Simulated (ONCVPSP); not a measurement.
**Probing ONCVPSP with odd inputs (Ca, ONCV)**

A potential is built and tested first. Its input is then changed in one place at a time, on purpose and often against sense, to learn how the program reacts.

Method: ONCVPSP 4.0.1, PW91, scalar-relativistic.

9 further runs of the same task are left out: 6 that didn't finish, 3 set aside as unsound or not needed.

### 1 The atom and the settings

The settings as typed:

* element: calcium (Ca, Z = 20)
* type: optimised norm-conserving Vanderbilt (ONCV)
* frozen core: [Ne]
* valence charge: 10
* reference configuration: 3s2 3p6 4s1 4p1
* partial waves: 3s+4s: rc 1.60 bohr, ncon 4, nbas 7, qcut 9.9 1/bohr, 3 projectors, debl 3.8 Ha; 3p+4p: rc 1.75 bohr, ncon 3, nbas 7, qcut 6.3 1/bohr, 2 projectors; d scattering state at 0.42 Ha: rc 1.40 bohr, ncon 4, nbas 9, qcut 7.2 1/bohr, 2 projectors, debl 3.2 Ha
* local potential: polynomial inside 1.15 bohr (lpopt 2, dvloc0 0 Ha)
* core correction: Teter function, fcfact 5.25, rcfact 1.2

The outer shells as boxes (Hund's rule for the drawing; the calculation is spin-unpolarised):

```
[Ne] core
3s [↑↓]
3p [↑↓][↑↓][↑↓]
4s [↑ ]
4p [↑ ][  ][  ]
```

### 2 The unchanged input

Contents of Ca.dat:

```
# ATOM AND REFERENCE CONFIGURATION
# atsym  z   nc   nv     iexc    psfile
  Ca 20.00    3    4  -109134      upf
#
#   n    l    f
    1    0    2.00
    2    0    2.00
    2    1    6.00
    3    0    2.00
    3    1    6.00
    4    0    1.00
    4    1    1.00
#
# PSEUDOPOTENTIAL AND OPTIMIZATION
# lmax
    2
#
#   l,   rc,      ep,       ncon, nbas, qcut
    0    1.60    0.00    4    7    9.90
    1    1.75    0.00    3    7    6.30
    2    1.40    0.42    4    9    7.20
#
# LOCAL POTENTIAL
# lloc, lpopt,  rc(5),   dvloc0
    4    2    1.15    0.00
#
# VANDERBILT-KLEINMAN-BYLANDER PROJECTORs
# l, nproj, debl
    0    3    3.80
    1    2    0.90
    2    2    3.20
#
# MODEL CORE CHARGE
# icmod, fcfact, rcfact
    3    5.25    1.20
#
# LOG DERIVATIVE ANALYSIS
# epsh1, epsh2, depsh
   -3.00    5.00    0.02
#
# OUTPUT GRID
# rlmax, drl
    6.00    0.01
#
# TEST CONFIGURATIONS
# ncnf
    4
# nvcnf
#   n    l    f
    4
    3    0    2.00
    3    1    6.00
    4    0    2.00
    4    1    0.00
#
    4
    3    0    2.00
    3    1    6.00
    4    0    1.00
    4    1    0.00
#
    4
    3    0    2.00
    3    1    6.00
    4    0    0.00
    4    1    0.00
#
    4
    3    0    2.00
    3    1    6.00
    4    0    0.00
    4    1    2.00
#
```

Run with:

```bash
$ oncvpsp.x < Ca.dat > Ca.out
```

Output in Ca.out (without the consistency checks and plot data):

```text
ONCVPSP  (Optimized Norm-Conservinng Vanderbilt PSeudopotential)
scalar-relativistic version 4.0.1

#   n    l    f        energy (Ha)
    1    0    2.00    -1.4523541E+02
    2    0    2.00    -1.5284352E+01
    2    1    6.00    -1.2363019E+01
    3    0    2.00    -1.7820683E+00
    3    1    6.00    -1.0809363E+00
    4    0    1.00    -1.6340724E-01
    4    1    1.00    -7.2051900E-02

Reference configufation results
  iterations    25
  all-electron total energy (Ha)   -6.80460413D+02

Begin loop to  construct optimized pseudo wave functions
and semi-local pseudopoentials for all angular momenta

   Wellstate for l =  0  n =  6
     eigenvalue =   3.6366
     asymptotic potential =   4.1366
     half-point radius =  3.3317

Calculating optimized projector #   1

 for l=   0

    Fraction of norm inside rc  0.853493
    Optimizing pswf for qcut=   9.89 a_B^-1,  ecut=  48.95 Ha
    Residual kinetic energy error=  3.01D-08 Ha

    Energy error per electron        Cutoff
         Ha          eV             Ha
         0.01000     0.27211       19.90
         0.00100     0.02721       27.00
         0.00010     0.00272       32.94
         0.00001     0.00027       38.00

Calculating optimized projector #   2

 for l=   0

    Fraction of norm inside rc  0.035272
    Optimizing pswf for qcut=   9.89 a_B^-1,  ecut=  48.95 Ha
    Residual kinetic energy error=  1.39D-09 Ha

    Energy error per electron        Cutoff
         Ha          eV             Ha
         0.01000     0.27211       12.35
         0.00100     0.02721       21.27
         0.00010     0.00272       28.47
         0.00001     0.00027       34.69

Calculating optimized projector #   3

 for l=   0

    Fraction of norm inside rc  0.087586
    Optimizing pswf for qcut=   9.89 a_B^-1,  ecut=  48.95 Ha
    Residual kinetic energy error=  1.18D-07 Ha

    Energy error per electron        Cutoff
         Ha          eV             Ha
         0.01000     0.27211       20.90
         0.00100     0.02721       28.64
         0.00010     0.00272       35.06
         0.00001     0.00027       40.59

Calculating optimized projector #   1

 for l=   1

    Fraction of norm inside rc  0.837683
    Optimizing pswf for qcut=   6.29 a_B^-1,  ecut=  19.80 Ha
    Residual kinetic energy error=  4.42D-06 Ha

    Energy error per electron        Cutoff
         Ha          eV             Ha
         0.01000     0.27211       10.65
         0.00100     0.02721       13.94
         0.00010     0.00272       16.59
         0.00001     0.00027       19.36

Calculating optimized projector #   2

 for l=   1

    Fraction of norm inside rc  0.023460
    Optimizing pswf for qcut=   6.29 a_B^-1,  ecut=  19.80 Ha
    Residual kinetic energy error=  4.50D-07 Ha

    Energy error per electron        Cutoff
         Ha          eV             Ha
         0.01000     0.27211        6.35
         0.00100     0.02721       10.36
         0.00010     0.00272       13.89
         0.00001     0.00027       16.71

WARNING wellstate: moderately localized bound state found for n= 3 l=  2
WARNING scattering state with energy  0.05000000
WARNING will be used for the first projector

   Wellstate for l =  2  n =  4
     eigenvalue =   0.0500
     asymptotic potential =   0.5500
     half-point radius = 18.9052

   Wellstate for l =  2  n =  5
     eigenvalue =   3.2500
     asymptotic potential =   3.7500
     half-point radius =  2.8491

Calculating optimized projector #   1

 for l=   2

    Fraction of norm inside rc  0.049503
    Optimizing pswf for qcut=   7.20 a_B^-1,  ecut=  25.89 Ha
    Residual kinetic energy error=  4.35D-04 Ha

    Energy error per electron        Cutoff
         Ha          eV             Ha
         0.01000     0.27211       16.13
         0.00100     0.02721       23.25
         0.00010     0.00272       67.72
         0.00001     0.00027      153.93

Calculating optimized projector #   2

 for l=   2

    Fraction of norm inside rc  0.106439
    Optimizing pswf for qcut=   7.20 a_B^-1,  ecut=  25.89 Ha
    Residual kinetic energy error=  2.28D-02 Ha

    Energy error per electron        Cutoff
         Ha          eV             Ha
         0.01000     0.27211       29.02
         0.00100     0.02721       82.51
         0.00010     0.00272      185.10
         0.00001     0.00027      206.19

Construct Vanderbilt / Kleinmman-Bylander projectors

B matrix Hermiticity error, ll=   0
   1   2    8.2353E-05
   1   3    3.6674E-04
   2   3   -8.9057E-05

  Orthonormal projector coefficients  1.2905E+01  1.1247E+00  1.1882E-01

B matrix Hermiticity error, ll=   1
   1   2    3.3727E-05

  Orthonormal projector coefficients  1.0954E+00  3.7864E-01

B matrix Hermiticity error, ll=   2
   1   2    6.0008E-05

  Orthonormal projector coefficients -8.1043E+00 -3.0722E+00

Model core correction analysis
  based on d2Exc/dn_idn_j

d2excae - all-electron derivatives

   -4.010452D-02   -3.629992D-02   -2.517109D-03   -1.212925D-03
   -3.630031D-02   -3.433146D-02   -3.381693D-03   -1.372963D-03
   -2.516094D-03   -3.380469D-03   -3.202544D-02   -2.446085D-02
   -1.212926D-03   -1.373053D-03   -2.445089D-02   -2.630127D-02

d2excps - pseudofunction derivatives with no core correction

   -4.223239D-02   -3.849122D-02   -2.720552D-03   -1.339314D-03
   -3.849168D-02   -3.620806D-02   -3.583463D-03   -1.480913D-03
   -2.719592D-03   -3.582267D-03   -3.204271D-02   -2.447158D-02
   -1.339335D-03   -1.481016D-03   -2.446162D-02   -2.630698D-02

rms 2nd derivative error    1.056924E-03

rmatch, rhocmatch    0.6219    9.4292

Teter function model core charge with specified parameters

d2excps - pseudofunction derivatives with core correction

   -4.118146D-02   -3.741889D-02   -2.606652D-03   -1.270851D-03
   -3.741937D-02   -3.516396D-02   -3.471194D-03   -1.415104D-03
   -2.605667D-03   -3.469985D-03   -3.203186D-02   -2.446496D-02
   -1.270866D-03   -1.415200D-03   -2.445500D-02   -2.630304D-02

rms 2nd derivative error    5.243845E-04

Pseudoatom total energy  -36.742892

Diagnostic tests using Vanderbilt-Kleinman-Bylander pseudopotentials
  1 or more projectors used as specified by nproj input data

   l    rcore       rmatch      e in        delta e   norm test  slope test

   0   1.6003108   1.6488997  -1.7820683  -0.0000006   1.0000912   1.0000971
   0   1.6003108   1.6488997  -0.1634072   0.0000023   1.0000396   1.0000334
   0   1.6003108   1.6488997   3.6365928   0.0001165   1.0002711   1.0002711

   1   1.7505481   1.8036985  -1.0809363  -0.0000100   1.0000670   1.0000705
   1   1.7505481   1.8036985  -0.0720519   0.0000013   1.0000514   1.0000333

   2   1.4029712   1.4455685   0.0500000   0.0000048   1.0000774   1.0000774
   2   1.4029712   1.4455685   3.2500000   0.0000530   1.0001874   1.0001874

 Testing for bound ghosts
   n   l    E NL Schr. Eq   E Basis Diag.   E Cutoff

   1   0       -1.782069       -1.782050    102.73
   2   0       -0.163405       -0.019384    102.73

   2   1       -1.080946       -1.080877     72.77
   3   1       -0.072051        0.100282     72.77

   3   2       -0.113377       -0.075247    224.85

 Testing for highly-localized positive-energy ghosts
       l    <radius>/rc     E Basis Diag.   E Cutoff

Test configuration 0

   n   l     f        eae           eps        diff
   1   0  2.0000 -145.23541047
   2   0  2.0000  -15.28435228
   2   1  6.0000  -12.36301939
   3   0  2.0000   -1.78206827   -1.78206890   -6.28D-07
   3   1  6.0000   -1.08093627   -1.08094629   -1.00D-05
   4   0  1.0000   -0.16340724   -0.16340498    2.26D-06
   4   1  1.0000   -0.07205190   -0.07205057    1.33D-06

    Total energies and differences
      AE_ref= -6.80460413D+02  AE_tst= -6.80460413D+02  dif=  0.00D+00
      PS_ref= -3.67428916D+01  PS_tst= -3.67428916D+01  dif=  2.13D-14
      PSP excitation error= -2.13D-14

Test configuration 1

   n   l     f        eae           eps        diff
   1   0  2.0000 -145.18397118
   2   0  2.0000  -15.23295734
   2   1  6.0000  -12.31169446
   3   0  2.0000   -1.73174302   -1.73174453   -1.51D-06
   3   1  6.0000   -1.03134127   -1.03134703   -5.76D-06
   4   0  2.0000   -0.13953983   -0.13953757    2.26D-06

    Total energies and differences
      AE_ref= -6.80460413D+02  AE_tst= -6.80549661D+02  dif= -8.92D-02
      PS_ref= -3.67428916D+01  PS_tst= -3.68321411D+01  dif= -8.92D-02
      PSP excitation error=  1.16D-06

Test configuration 2

   n   l     f        eae           eps        diff
   1   0  2.0000 -145.44333028
   2   0  2.0000  -15.49105461
   2   1  6.0000  -12.56989484
   3   0  2.0000   -1.98607228   -1.98606275    9.53D-06
   3   1  6.0000   -1.28460549   -1.28459808    7.41D-06
   4   0  1.0000   -0.33022718   -0.33022307    4.11D-06

    Total energies and differences
      AE_ref= -6.80460413D+02  AE_tst= -6.80316648D+02  dif=  1.44D-01
      PS_ref= -3.67428916D+01  PS_tst= -3.65991220D+01  dif=  1.44D-01
      PSP excitation error= -4.87D-06

Test configuration 3

   n   l     f        eae           eps        diff
   1   0  2.0000 -145.75658500
   2   0  2.0000  -15.80195848
   2   1  6.0000  -12.88098034
   3   0  2.0000   -2.28927942   -2.28924723    3.22D-05
   3   1  6.0000   -1.58540519   -1.58537229    3.29D-05

    Total energies and differences
      AE_ref= -6.80460413D+02  AE_tst= -6.79880800D+02  dif=  5.80D-01
      PS_ref= -3.67428916D+01  PS_tst= -3.61632639D+01  dif=  5.80D-01
      PSP excitation error= -1.48D-05

Test configuration 4

   n   l     f        eae           eps        diff
   1   0  2.0000 -145.28307763
   2   0  2.0000  -15.33203690
   2   1  6.0000  -12.41061591
   3   0  2.0000   -1.82859248   -1.82859155    9.28D-07
   3   1  6.0000   -1.12664907   -1.12666378   -1.47D-05
   4   1  2.0000   -0.08833467   -0.08833334    1.33D-06

    Total energies and differences
      AE_ref= -6.80460413D+02  AE_tst= -6.80367289D+02  dif=  9.31D-02
      PS_ref= -3.67428916D+01  PS_tst= -3.66497673D+01  dif=  9.31D-02
      PSP excitation error= -6.02D-07
```

It took 6.6 s on 1 thread, shared host.

The projector energies used in the d channel were 0.050, 3.250 Ha; the program set a typed value aside.

Partial waves on a coarse radial grid (AE all-electron, PS pseudo):

```csv
r (bohr),3p AE,3p PS
0.088,-0.2797,0.0187
0.175,-0.4711,0.0722
0.262,-0.4148,0.1557
0.350,-0.2062,0.2635
0.438,0.0562,0.3854
0.525,0.3087,0.5100
0.612,0.5253,0.6295
0.700,0.6972,0.7369
0.788,0.8210,0.8245
0.875,0.8999,0.8880
0.962,0.9418,0.9271
1.050,0.9538,0.9425
1.138,0.9425,0.9363
1.225,0.9143,0.9124
1.312,0.8743,0.8749
1.400,0.8261,0.8275
1.487,0.7738,0.7749
1.575,0.7187,0.7192
1.662,0.6639,0.6639
1.750,0.6094,0.6094
1.838,0.5568,0.5568
1.925,0.5074,0.5074
2.012,0.4608,0.4608
2.100,0.4169,0.4169
2.188,0.3762,0.3762
2.275,0.3392,0.3391
```

Densities times 4π (e/bohr³); a dash where the program caps the true core:

```csv
r (bohr),pseudo valence,true core,model core
0.088,0.6198,–,47.37
0.262,2.931,–,33.37
0.438,6.404,–,16
0.612,9.004,10.51,4.983
0.788,9.424,1.518,0.8437
0.962,7.904,0.2194,0.05092
1.138,5.611,0.03096,0.0001081
1.312,3.576,0.004499,0.0007167
1.487,2.124,0.0006538,1.231e-06
1.662,1.223,9.591e-05,4.426e-05
1.838,0.7006,1.396e-05,8.107e-07
2.012,0.4109,2.119e-06,4.9e-06
2.188,0.2494,3e-07,4.425e-07
```

### 3 The configuration tests of the same run

Energies count from the reference configuration 3s2 3p6 4s1 4p1; the error is all-electron less pseudo.

```tsv
valence configuration	charge	ΔE all-electron (eV)	error AE − PS (meV)
3s2 3p6 4s2 4p0	0	-2.429	0.0
3s2 3p6 4s1 4p0	+1	3.912	-0.1
3s2 3p6 4s0 4p0	+2	15.772	-0.4
3s2 3p6 4s0 4p2	0	2.534	0.0
```

(Part 1 of 2 ends here.)
